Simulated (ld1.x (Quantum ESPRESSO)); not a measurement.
**Pseudopotential generation for europium: ultrasoft, PBE**

Aim: build the potential from the settings below, then test how well it stands in for the atom: other configurations, scattering, ghost states and the plane-wave cutoff that it needs.

Method: ld1.x (Quantum ESPRESSO) 7.5, PBE, scalar-relativistic.

## (1) The atom and the settings

The settings as typed:

- element: europium (Eu, Z = 63)
- type: ultrasoft
- frozen core: [Kr] 4d10
- valence charge: 17
- reference configuration: 4f7 5s2 5p6 5d0 6s2 6p0
- partial waves: 5s (bound): rcut 1.75, rcutus 2.00 bohr; 6s (bound): rcut 1.75, rcutus 2.00 bohr; 5p (bound): rcut 2.15, rcutus 3.00 bohr; 6p (bound, empty): rcut 2.15, rcutus 3.00 bohr; 5d (bound, empty): rcut 2.75, rcutus 3.20 bohr; 5d channel at 3 Ry: rcut 2.75, rcutus 3.20 bohr; 4f (bound): rcut 1.00, rcutus 1.20 bohr; 4f channel at 2.15 Ry: rcut 1.00, rcutus 1.20 bohr
- local potential: all-electron potential smoothed inside 1.05 bohr (lloc = -2)
- core correction: not asked for
- augmentation charge: PSQ, inside the norm-conserving radii

The nodes and maxima of the atom's own shells, from an earlier all-electron run, set the scale for the radii.

All-electron outer shells of the reference configuration (PBE, scalar-relativistic, ld1.x):

```tsv
shell	level (eV)	outermost node (bohr)	outermost maximum (bohr)
4p	-258.32	0.30	0.55
4d	-134.83	0.27	0.57
5s	-44.66	0.67	1.23
5p	-23.77	0.72	1.41
6s	-3.62	1.67	3.60
4f	-2.72	–	0.60
5d	-1.56	0.82	2.16
6p	-1.20	2.02	4.93
```

## (2) The generation run

Eu.in

```
 &input
   title='Eu', zed=63., rel=1, dft='PBE', iswitch=3,
   config='[Xe] 4f7 5d0 6s2 6p0',
   nld=4, rlderiv=3.50, eminld=-5.0, emaxld=5.0, deld=0.02
 /
 &inputp
   pseudotype=3, tm=.true., lloc=-2, rcloc=1.05,
   nlcc=.false.,
   which_augfun='PSQ', rmatch_augfun_nc=.true.,
   file_pseudopw='Eu.UPF', file_wfcaegen='ae.wfc', file_wfcncgen='nc.wfc', file_beta='beta', file_chi='chi', file_wfcusgen='us.wfc'
 /
8
5S  1  0   2.00   0.00  1.75  2.00  0.0
6S  2  0   2.00   0.00  1.75  2.00  0.0
5P  2  1   6.00   0.00  2.15  3.00  0.0
6P  3  1   0.00   0.00  2.15  3.00  0.0
5D  3  2   0.00   0.00  2.75  3.20  0.0
5D  3  2   0.00   3.00  2.75  3.20  0.0
4F  4  3   7.00   0.00  1.00  1.20  0.0
4F  4  3   0.00   2.15  1.00  1.20  0.0
 &test
   configts(1)='4f7 5s2 5p6 5d0 6s2 6p0'
 /
```

Command:

```console
$ ld1.x < Eu.in > Eu.out
```

The output, Eu.out (without the banner and most projector matrices):

```text
     Program LD1 v.7.5
     --------------------------- All-electron run ----------------------------

     Eu
     scalar relativistic calculation

     atomic number is 63.00
     dft =PBE   lsd =0 sic =0 latt =0  beta=0.20 tr2=1.0E-14
     Exchange-correlation= PBE
                           (   1   4   3   4   0   0   0)
     mesh =1261 r(mesh) = 100.16965 a.u. xmin = -7.00 dx = 0.01250
     1 Ry =  13.60569312 eV, c = 137.03599908

     n l     nl                  e(Ry)          e(Ha)          e(eV)
     1 0     1S 1( 2.00)     -3555.2366     -1777.6183    -48371.4578
     2 0     2S 1( 2.00)      -583.8115      -291.9057     -7943.1601
     2 1     2P 1( 6.00)      -520.1192      -260.0596     -7076.5819
     3 0     3S 1( 2.00)      -128.4701       -64.2351     -1747.9252
     3 1     3P 1( 6.00)      -108.6520       -54.3260     -1478.2859
     4 0     4S 1( 2.00)       -25.5039       -12.7520      -346.9986
     4 1     4P 1( 6.00)       -18.9862        -9.4931      -258.3200
     3 2     3D 1(10.00)       -82.1721       -41.0860     -1118.0082
     5 0     5S 1( 2.00)        -3.2828        -1.6414       -44.6643
     5 1     5P 1( 6.00)        -1.7473        -0.8736       -23.7732
     4 2     4D 1(10.00)        -9.9095        -4.9548      -134.8257
     4 3     4F 1( 7.00)        -0.1997        -0.0998        -2.7164
     5 2     5D 1( 0.00)        -0.1144        -0.0572        -1.5568
     6 0     6S 1( 2.00)        -0.2663        -0.1331        -3.6227
     6 1     6P 1( 0.00)        -0.0879        -0.0440        -1.1962

     final scf error:  7.6E-16 reached in  30 iterations

     Etot =  -21688.134433 Ry,  -10844.067217 Ha, -295082.101508 eV

     Ekin =   23237.148930 Ry,   11618.574465 Ha,  316157.517392 eV
     Encl =  -52865.583343 Ry,  -26432.791672 Ha, -719272.903739 eV
     Eh   =    8424.299131 Ry,    4212.149565 Ha,  114618.428746 eV
     Exc  =    -483.999150 Ry,    -241.999575 Ha,   -6585.143907 eV

     normalization and overlap integrals

     s(1S/1S) =  1.000000  <r> =   0.0223  <r2> =    0.0007  r(max) =   0.0142
     s(2S/2S) =  1.000000  <r> =   0.0951  <r2> =    0.0107  r(max) =   0.0806
     s(2P/2P) =  1.000000  <r> =   0.0839  <r2> =    0.0086  r(max) =   0.0652
     s(3S/3S) =  1.000000  <r> =   0.2495  <r2> =    0.0711  r(max) =   0.2275
     s(3P/3P) =  1.000000  <r> =   0.2480  <r2> =    0.0713  r(max) =   0.2247
     s(4S/4S) =  1.000000  <r> =   0.5660  <r2> =    0.3615  r(max) =   0.5256
     s(4P/4P) =  1.000000  <r> =   0.5994  <r2> =    0.4086  r(max) =   0.5526
     s(3D/3D) =  1.000000  <r> =   0.2259  <r2> =    0.0600  r(max) =   0.1839
     s(5S/5S) =  1.000000  <r> =   1.3808  <r2> =    2.1470  r(max) =   1.2298
     s(5P/5P) =  1.000000  <r> =   1.6302  <r2> =    3.0277  r(max) =   1.4111
     s(4D/4D) =  1.000000  <r> =   0.6541  <r2> =    0.4967  r(max) =   0.5737
     s(4F/4F) =  1.000000  <r> =   0.9778  <r2> =    1.3493  r(max) =   0.5956
     s(5D/5D) =  1.000000  <r> =   3.3753  <r2> =   14.4915  r(max) =   2.1584
     s(6S/6S) =  1.000000  <r> =   4.2666  <r2> =   20.7166  r(max) =   3.6034
     s(6P/6P) =  1.000000  <r> =   6.0331  <r2> =   41.9713  r(max) =   4.9252

     ------------------------ End of All-electron run ------------------------

     --------------------- Generating US pseudopotential ---------------------

      Generating local potential from pseudized AE potential:
      Matching radius rcloc =   1.0500
      Enforcing V''(0)=0 (lloc=-2)

      Local pseudo, rcloc= 1.059 Estimated cut-off energy=    28.45 Ry
      Wfc-us  5S rcutus= 1.978  Estimated cut-off energy=    13.66 Ry
      Wfc-us  6S rcutus= 1.978  Estimated cut-off energy=    26.27 Ry
      Wfc-us  5P rcutus= 3.025  Estimated cut-off energy=     9.57 Ry
      Wfc-us  6P rcutus= 3.025  Estimated cut-off energy=    17.95 Ry
      Wfc-us  5D rcutus= 3.180  Estimated cut-off energy=    11.23 Ry
      Wfc-us  5D rcutus= 3.180  Estimated cut-off energy=    11.94 Ry
      Wfc-us  4F rcutus= 1.199  Estimated cut-off energy=   109.38 Ry
      Wfc-us  4F rcutus= 1.199  Estimated cut-off energy=   155.60 Ry

      Problem with multipole  4  1:  4  1 l3=  2      0.0000113

     Q pseudized with Bessel functions
     Expected ecutrho=     603.1494 due to l1=  3   l2=  3

     ------------------- End of pseudopotential generation -------------------

     [... the all-electron block is printed once more ...]


     Computing logarithmic derivative in   3.49256
     Computing logarithmic derivative in   3.49256
     Computing the partial wave expansion
     R is outside the sphere for l=    0 j= 0.00
     R is outside the sphere for l=    0 j= 0.00
     R is outside the sphere for l=    1 j= 0.00
     R is outside the sphere for l=    1 j= 0.00
     R is outside the sphere for l=    2 j= 0.00
     R is outside the sphere for l=    2 j= 0.00
     R is outside the sphere for l=    3 j= 0.00
     R is outside the sphere for l=    3 j= 0.00

     ---------------------- Testing the pseudopotential ----------------------

     Eu
     scalar relativistic calculation

     atomic number is 63.00   valence charge is 17.00
     dft =PBE   lsd =0 sic =0 latt =0  beta=0.20 tr2=1.0E-14
     mesh =1261 r(mesh) = 100.16965 xmin = -7.00 dx = 0.01250

     n l     nl             e AE (Ry)        e PS (Ry)    De AE-PS (Ry)
     4 3     4F   1( 7.00)       -0.19965       -0.19925       -0.00040
     1 0     5S   1( 2.00)       -3.28277       -3.28277        0.00001
     2 1     5P   1( 6.00)       -1.74730       -1.74732        0.00003
     3 2     5D   1( 0.00)       -0.11443       -0.11442       -0.00001
     2 0     6S   1( 2.00)       -0.26626       -0.26626       -0.00000
     3 1     6P   1( 0.00)       -0.08792       -0.08873        0.00081

     eps = 3.5E-15  iter =  9

     Etot =  -21688.134433 Ry,  -10844.067217 Ha, -295082.101508 eV
     Etotps =  -188.661420 Ry,     -94.330710 Ha,   -2566.869388 eV

     Ekin =      76.634686 Ry,      38.317343 Ha,    1042.668024 eV
     Encl =    -487.661578 Ry,    -243.830789 Ha,   -6634.973780 eV
     Ehrt =     175.952646 Ry,      87.976323 Ha,    2393.957711 eV
     Ecxc =     -20.619317 Ry,     -10.309658 Ha,    -280.540099 eV
     Epseu=      67.032142 Ry,      33.516071 Ha,     912.018757 eV

     ---------------------- End of pseudopotential test ----------------------
```

Run time: 3.3 s. Hardware: 1 thread of Neoverse-V2, shared host. This counts the later configuration tests of the new file too.

All-electron and pseudo partial waves u(r) = r·R(r), from the program's wave files:

```tsv
r (bohr)	4f AE	4f PS
0.160	0.2168	0.0059
0.320	0.7136	0.0786
0.480	0.9835	0.2899
0.640	1.0205	0.5831
0.800	0.9456	0.7922
0.960	0.8362	0.8178
1.120	0.7255	0.7258
1.280	0.6249	0.6249
1.440	0.5371	0.5371
1.600	0.4616	0.4616
1.760	0.3974	0.3974
1.920	0.3431	0.3431
2.080	0.2971	0.2971
2.240	0.2583	0.2583
2.400	0.2254	0.2254
2.560	0.1975	0.1975
2.720	0.1738	0.1738
2.880	0.1535	0.1535
3.040	0.1362	0.1362
3.200	0.1213	0.1213
3.360	0.1084	0.1084
3.520	0.0973	0.0973
3.680	0.0875	0.0875
3.840	0.0789	0.0789
4.000	0.0713	0.0713
4.160	0.0646	0.0646
```

## (3) Testing the new file in other configurations

Eu.test.in

```
 &input
   title='Eu', zed=63., rel=1, dft='PBE', iswitch=2,
   config='[Xe] 4f7 5d0 6s2 6p0'
 /
 &test
   file_pseudo='Eu.UPF', nconf=8,
   configts(1)='4f7 5s2 5p6 5d0 6s2 6p0',
   configts(2)='4f7 5s2 5p6 5d0 6s1 6p0',
   configts(3)='4f7 5s2 5p6 5d0 6s0 6p0',
   configts(4)='4f6 5s2 5p6 5d0 6s0 6p0',
   configts(5)='4f5 5s2 5p6 5d0 6s0 6p0',
   configts(6)='4f7 5s2 5p6 5d0.5 6s1.5 6p0',
   configts(7)='4f7 5s2 5p6 5d0 6s0 6p1',
   configts(8)='4f8 5s2 5p6 5d0 6s0 6p0'
 /
```

Command:

```console
$ ld1.x < Eu.test.in > Eu.test.out
```

Eu.test.out, the pseudopotential blocks, each with the warnings that came before it:

```text
     ---------------------- Testing the pseudopotential ----------------------

     Eu
     scalar relativistic calculation

     atomic number is 63.00   valence charge is 17.00
     dft =PBE   lsd =0 sic =0 latt =0  beta=0.20 tr2=1.0E-14
     mesh =1261 r(mesh) = 100.16965 xmin = -7.00 dx = 0.01250

     n l     nl             e AE (Ry)        e PS (Ry)    De AE-PS (Ry)
     4 3     4F   1( 7.00)       -0.19965       -0.19925       -0.00040
     1 0     5S   1( 2.00)       -3.28277       -3.28277        0.00001
     2 1     5P   1( 6.00)       -1.74730       -1.74732        0.00003
     3 2     5D   1( 0.00)       -0.11443       -0.11442       -0.00001
     2 0     6S   1( 2.00)       -0.26626       -0.26626       -0.00000
     3 1     6P   1( 0.00)       -0.08792       -0.08873        0.00081

     eps = 3.6E-15  iter =  9

     Etot =  -21688.134426 Ry,  -10844.067213 Ha, -295082.101416 eV
     Etotps =  -188.661420 Ry,     -94.330710 Ha,   -2566.869388 eV

     Ekin =      76.634686 Ry,      38.317343 Ha,    1042.668024 eV
     Encl =    -487.661578 Ry,    -243.830789 Ha,   -6634.973780 eV
     Ehrt =     175.952646 Ry,      87.976323 Ha,    2393.957711 eV
     Ecxc =     -20.619317 Ry,     -10.309658 Ha,    -280.540099 eV
     Epseu=      67.032142 Ry,      33.516071 Ha,     912.018757 eV

     ---------------------- End of pseudopotential test ----------------------

     ---------------------- Testing the pseudopotential ----------------------

     Eu
     [...]
     n l     nl             e AE (Ry)        e PS (Ry)    De AE-PS (Ry)
     4 3     4F   1( 7.00)       -0.65419       -0.65598        0.00179
     1 0     5S   1( 2.00)       -3.74202       -3.74295        0.00094
     2 1     5P   1( 6.00)       -2.20537       -2.20602        0.00065
     3 2     5D   1( 0.00)       -0.52385       -0.52358       -0.00027
     2 0     6S   1( 1.00)       -0.62670       -0.62667       -0.00003
     3 1     6P   1( 0.00)       -0.39243       -0.40682        0.01438  !

     eps = 1.8E-15  iter =  9

     Etot =  -21687.692061 Ry,  -10843.846031 Ha, -295076.082731 eV
     Etotps =  -188.218904 Ry,     -94.109452 Ha,   -2560.848644 eV
     dEtot_ae =       0.442365 Ry
     dEtot_ps =       0.442517 Ry,   Delta E=      -0.000151 Ry

     [...]
     ---------------------- End of pseudopotential test ----------------------

     ---------------------- Testing the pseudopotential ----------------------

     Eu
     [...]
     n l     nl             e AE (Ry)        e PS (Ry)    De AE-PS (Ry)
     4 3     4F   1( 7.00)       -1.18690       -1.20607        0.01917  !
     1 0     5S   1( 2.00)       -4.28010       -4.29048        0.01037  !
     2 1     5P   1( 6.00)       -2.73905       -2.74672        0.00767  !
     3 2     5D   1( 0.00)       -1.00115       -1.00462        0.00347
     2 0     6S   1( 0.00)       -1.02646       -1.02740        0.00094
     3 1     6P   1( 0.00)       -0.72712       -0.74853        0.02141  !

     eps = 3.0E-15  iter = 10

     Etot =  -21686.866256 Ry,  -10843.433128 Ha, -295064.847080 eV
     Etotps =  -187.392458 Ry,     -93.696229 Ha,   -2549.604279 eV
     dEtot_ae =       1.268170 Ry
     dEtot_ps =       1.268962 Ry,   Delta E=      -0.000792 Ry

     [...]
     ---------------------- End of pseudopotential test ----------------------

     BEWARE! Errors in PS-KS equations
     Warning: n=1, l=0 expected 0 nodes, found 1
     Warning: n=2, l=0 expected 1 nodes, found 4
     Warning: n=2, l=1 expected 0 nodes, found 1
     ---------------------- Testing the pseudopotential ----------------------

     Eu
     [...]
     n l     nl             e AE (Ry)        e PS (Ry)    De AE-PS (Ry)
     4 3     4F   1( 6.00)       -2.43265       -2.75173        0.31908  !
     1 0     5S   1( 2.00)       -5.35666       -6.12008        0.76342  !
     2 1     5P   1( 6.00)       -3.74331       -3.24355       -0.49976  !
     3 2     5D   1( 0.00)       -1.80639       -1.80639        0.00000
     2 0     6S   1( 0.00)       -1.63452       -1.63452        0.00000
     3 1     6P   1( 0.00)       -1.24859       -1.24859        0.00000

     eps = 1.6E-15  iter = 33

     Etot =  -21685.072764 Ry,  -10842.536382 Ha, -295040.445375 eV
     Etotps =   -48.211826 Ry,     -24.105913 Ha,    -655.955314 eV
     dEtot_ae =       3.061663 Ry
     dEtot_ps =     140.449594 Ry,   Delta E=    -137.387931 Ry

     [...]
     ---------------------- End of pseudopotential test ----------------------

     ---------------------- Testing the pseudopotential ----------------------

     Eu
     [...]
     n l     nl             e AE (Ry)        e PS (Ry)    De AE-PS (Ry)
     4 3     4F   1( 5.00)       -3.87829       -4.20972        0.33142  !
     1 0     5S   1( 2.00)       -6.54991       -6.72796        0.17805  !
     2 1     5P   1( 6.00)       -4.85445       -4.97316        0.11871  !
     3 2     5D   1( 0.00)       -2.72661       -3.00390        0.27728  !
     2 0     6S   1( 0.00)       -2.32077       -2.36490        0.04413  !
     3 1     6P   1( 0.00)       -1.85523       -1.85523        0.00000

     eps = 9.5E-15  iter = 10

     Etot =  -21681.928887 Ry,  -10840.964443 Ha, -294997.670747 eV
     Etotps =  -182.178028 Ry,     -91.089014 Ha,   -2478.658346 eV
     dEtot_ae =       6.205540 Ry
     dEtot_ps =       6.483392 Ry,   Delta E=      -0.277852 Ry

     [...]
     ---------------------- End of pseudopotential test ----------------------

     ---------------------- Testing the pseudopotential ----------------------

     Eu
     [...]
     n l     nl             e AE (Ry)        e PS (Ry)    De AE-PS (Ry)
     4 3     4F   1( 7.00)       -0.15962       -0.14572       -0.01390  !
     1 0     5S   1( 2.00)       -3.23919       -3.23173       -0.00747  !
     2 1     5P   1( 6.00)       -1.70673       -1.70159       -0.00514  !
     3 2     5D   1( 0.50)       -0.09278       -0.09191       -0.00087
     2 0     6S   1( 1.50)       -0.25218       -0.25292        0.00073
     3 1     6P   1( 0.00)       -0.08195       -0.08668        0.00473

     eps = 8.9E-15  iter = 20

     Etot =  -21688.056553 Ry,  -10844.028277 Ha, -295081.041895 eV
     Etotps =  -188.583029 Ry,     -94.291515 Ha,   -2565.802821 eV
     dEtot_ae =       0.077873 Ry
     dEtot_ps =       0.078391 Ry,   Delta E=      -0.000518 Ry

     [...]
     ---------------------- End of pseudopotential test ----------------------
```

3 tests gave no usable energy difference (4f6 5s2 5p6 5d0 6s0 6p0; 4f7 5s2 5p6 5d0 6s0 6p1; 4f8 5s2 5p6 5d0 6s0 6p0); the test run stopped with "negative rho".

The tests as a table, with energies relative to 4f7 5s2 5p6 5d0 6s2 6p0. The frozen-core shift comes from a second all-electron run, not shown, with the core orbitals held at their reference shape; it is that run's ΔE less the relaxed one.

| valence configuration | charge | ΔE all-electron (eV) | error AE − PS (meV) | frozen-core shift (meV) |
| --- | --- | --- | --- | --- |
| 4f7 5s2 5p6 5d0 6s1 6p0 | +1 | 6.019 | -2.1 | +2.8 |
| 4f7 5s2 5p6 5d0 6s0 6p0 | +2 | 17.254 | -11 | +7.4 |
| 4f5 5s2 5p6 5d0 6s0 6p0 | +4 | 84.431 | -3780 | n/a |
| 4f7 5s2 5p6 5d0.5 6s1.5 6p0 | 0 | 1.060 | -7.0 | n/a |

## (4) Logarithmic derivatives

Taken from the files of the generation run. The phase is arctan(r·u′/u) with u = r·R, unwrapped, with energies in Ry. A pole is an energy at which the radial function vanishes at the test radius. The pseudo phase is shifted by a multiple of π to meet the all-electron one at the reference energy. Levels narrower than the energy grid can be missing from the poles. Left out: p, where the overlap operator is not positive , so their phases aren't trusted. The last column is the largest difference on the grid between −1 and +1 Ry.

```tsv
channel	radius (bohr)	reference (Ry)	poles AE	poles PS	window around the reference with phases within 0.05 rad (Ry)	largest difference near zero (rad)
s	3.49	-0.27	-3.27, 1.23	-3.27, 0.89, 1.23	below 0.9	3.138
d	3.49	-0.11	0.33, 3.96	0.33, 3.91	below 1.6	0.009
f	3.49	-0.20	-0.18, 2.48	-0.18, 2.48	the whole range	0.001
```

Phases (rad) along the scan:

```tsv
E (Ry)	s AE	s PS	f AE	f PS
-5.00	1.433	1.433	1.449	1.449
-4.48	1.423	1.423	1.442	1.442
-3.96	1.410	1.410	1.435	1.435
-3.44	1.378	1.378	1.427	1.427
-2.92	-1.749	-1.749	1.416	1.416
-2.40	-1.780	-1.780	1.403	1.403
-1.88	-1.820	-1.820	1.386	1.386
-1.36	-1.889	-1.889	1.362	1.362
-0.84	-2.050	-2.050	1.325	1.325
-0.32	-2.781	-2.781	1.215	1.215
0.20	-4.288	-4.288	-1.935	-1.935
0.72	-4.601	-4.603	-2.240	-2.240
1.24	-4.715	-7.855	-3.678	-3.677
1.76	-4.789	-7.931	-4.479	-4.479
2.28	-4.866	-8.008	-4.668	-4.668
2.80	-4.991	-8.137	-4.772	-4.772
3.32	-5.379	-8.556	-4.880	-4.879
3.84	-7.017	-10.231	-5.123	-5.122
4.36	-7.569	-10.730	-6.728	-6.725
4.88	-7.708	-10.860	-7.582	-7.582
```

## (5) Cutoff and ghost test in a Bessel basis

This step uses the generator's waves and projectors in a separate script. Basis: spherical Bessel functions vanishing at 20 bohr, q² up to the cutoff; potential fixed at the reference.

No cutoffs are read. The overlap operator is not positive in p (lowest eigenvalue -0.786), so the test is not defined there. The ghost test is not conclusive.

## (6) Summary of results

```
                                                quantity                                                      value
                                                 cutoffs                                             not determined
                                            bound ghosts                                             not determined
                            largest test error (AE − PS)  -3780 meV, for 4f5 5s2 5p6 5d0 6s0 6p0 (3 tests unsolved)
largest phase difference near zero energy, channels read                                                  3.138 rad
         lowest eigenvalue of the overlap (Bessel basis)                                                 -0.786 (p)
               density cutoff estimated by the generator                                                     603 Ry
```

The overlap operator is not positive definite in p, so a plane-wave run would break down once the basis is large enough. The worst unpolarised test, 4f5 5s2 5p6 5d0 6s0 6p0, is off by 3780 meV on 84.4 eV; by total energies transferability rates as poor. That test lies far up in energy; among those under 40 eV, nearer to bonding, the largest error is 11 meV. The test run broke off, so later configurations gave nothing; the verdict rests on few tests. No cutoffs are read. Ghosts could not be judged. Of the channels read, s scatters worst near zero energy, by up to 3.14 rad. A step near π is an extra or missing state, not a misfit of shape. These are tests on the free atom; a crystal test is still owed.
